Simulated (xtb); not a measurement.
# triplet B2SiH6SO, step by step, part 2 of 2

xtb 6.7.1. The steps go on from the part before.

## Step 3: Multiplicity 3: vibrational wavenumbers at GFN1-xTB (run 2)

The input, .CHRG:

```
0
```

The input, .UHF:

```
2
```

The input, struc.xyz:

```xyz
11

B     -1.343539     0.863088    -0.177242
B      0.054572     1.011502    -0.919148
O      0.406138     1.923067    -1.874225
S      1.289760    -0.255416    -0.347003
Si     0.596509    -1.559523     1.117804
H     -1.617870     0.058136     0.647936
H     -2.099696     1.697942    -0.576183
H      1.290580     1.898426    -2.240843
H      1.756058    -2.399190     1.362877
H      0.232088    -0.896794     2.355340
H     -0.499201    -2.398137     0.671187
```

Started as:

```console
xtb struc.xyz --json --gfn 1 --hess | tee xtb.out
```

The log of the run (excerpt; [...] marks lines left out):

```text
* xtb version 6.7.1
[...]
          :  # basis functions                  44          :
[...]
          :  # electrons                        28          :
[...]
          :  Hamiltonian                  GFN1-xTB          :
[...]
          :  net charge                          0          :
          :  unpaired electrons                  2          :
[...]
   *** convergence criteria satisfied after 12 iterations ***
[...]
         ::                     SUMMARY                     ::
         :::::::::::::::::::::::::::::::::::::::::::::::::::::
         :: total energy             -16.282889247354 Eh    ::
         :: gradient norm              0.000263760132 Eh/a0 ::
         :: HOMO-LUMO gap              3.063826161156 eV    ::
         ::.................................................::
         :: SCC energy               -16.417476122805 Eh    ::
         :: -> electrostatic           0.043774348895 Eh    ::
         :: repulsion energy           0.138754629334 Eh    ::
         :: dispersion energy         -0.004167753884 Eh    ::
         :: halogen bond corr.         0.000000000000 Eh    ::
         :: add. restraining           0.000000000000 Eh    ::
         :: total charge               0.000000000003 e     ::
         :::::::::::::::::::::::::::::::::::::::::::::::::::::
[...]
        15        1.0000           -0.3135405              -8.5319 (HOMO)
        16                         -0.2009469              -5.4680 (LUMO)
[...]
 projected vibrational frequencies (cm⁻¹)
eigval :       -0.00    -0.00     0.00     0.00     0.00     0.00
eigval :       34.48   113.90   219.31   239.49   269.68   287.26
eigval :      320.12   395.71   517.69   527.63   546.06   580.87
eigval :      621.41   664.68   808.12   834.28   868.28   871.17
eigval :      928.40  1038.46  1308.83  2210.81  2214.89  2217.56
eigval :     2400.40  2530.22  3707.36
 reduced masses (amu)
   1: 13.36   2: 24.16   3: 19.01   4: 18.75   5: 23.47   6: 19.76   7: 20.80   8: 20.84
[...]
          | TOTAL ENERGY              -16.282889247360 Eh   |
          | TOTAL ENTHALPY            -16.211343883535 Eh   |
          | TOTAL FREE ENERGY         -16.252996489120 Eh   |
          | GRADIENT NORM               0.000263731759 Eh/α |
[...]
```

Standard error:

```text
normal termination of xtb
```

It also wrote vibspectrum:

```text
$vibrational spectrum
#  mode     symmetry     wave number   IR intensity    selection rules
#                         cm**(-1)      (km*mol⁻¹)        IR
     1                      -0.00         0.00000          -
     2                      -0.00         0.00000          -
     3                       0.00         0.00000          -
     4                       0.00         0.00000          -
     5                       0.00         0.00000          -
     6                       0.00         0.00000          -
     7        a             34.48         1.53271         YES
     8        a            113.90         9.27876         YES
     9        a            219.31         0.73092         YES
    10        a            239.49         1.39369         YES
    11        a            269.68       277.24040         YES
    12        a            287.26         8.26286         YES
    13        a            320.12        16.95399         YES
    14        a            395.71         4.57101         YES
    15        a            517.69         9.95655         YES
    16        a            527.63        43.02059         YES
    17        a            546.06       120.84691         YES
    18        a            580.87       113.79930         YES
    19        a            621.41        66.55737         YES
    20        a            664.68        28.39581         YES
    21        a            808.12       335.13720         YES
    22        a            834.28       678.53928         YES
    23        a            868.28       171.83263         YES
    24        a            871.17       200.01023         YES
    25        a            928.40       123.27279         YES
    26        a           1038.46        91.78895         YES
    27        a           1308.83       425.97701         YES
    28        a           2210.81       222.32893         YES
    29        a           2214.89       334.66945         YES
    30        a           2217.56        92.99299         YES
    31        a           2400.40         9.18247         YES
    32        a           2530.22        99.49533         YES
    33        a           3707.36        78.00897         YES
$end
```

Run time: 0.53 s. Hardware: 1 thread of Intel Xeon 6975P-C (Granite Rapids), shared host.

## Step 4: Summary of results

What follows sums up all 2 parts.

```
                                    quantity          value
    run 1, GFN1-xTB: total energy at the end   -16.28289 Eh
              run 1, GFN1-xTB: dipole moment         2.20 D
run 1, GFN1-xTB: HOMO energy (partly filled)       -8.53 eV
                run 1, GFN1-xTB: LUMO energy       -5.47 eV
          run 1, GFN1-xTB: dispersion energy  -10.94 kJ/mol
                multiplicity 3: total energy   -16.28289 Eh
               multiplicity 3: dipole moment         2.20 D
 multiplicity 3: HOMO energy (partly filled)       -8.53 eV
                 multiplicity 3: LUMO energy       -5.47 eV
           multiplicity 3: dispersion energy  -10.94 kJ/mol
  multiplicity 3: lowest harmonic wavenumber        34 cm⁻¹
 multiplicity 3: highest harmonic wavenumber      3707 cm⁻¹
           multiplicity 3: zero-point energy   163.2 kJ/mol
```

What this shows: The optimisation (run 1, GFN1-xTB) took 93 steps and changed the energy by -0.684 eV. All 27 modes (multiplicity 3) are real, so the shape is a minimum at this level. Mulliken charges (multiplicity 3) run from -0.56 on O3 to +0.38 on B2.
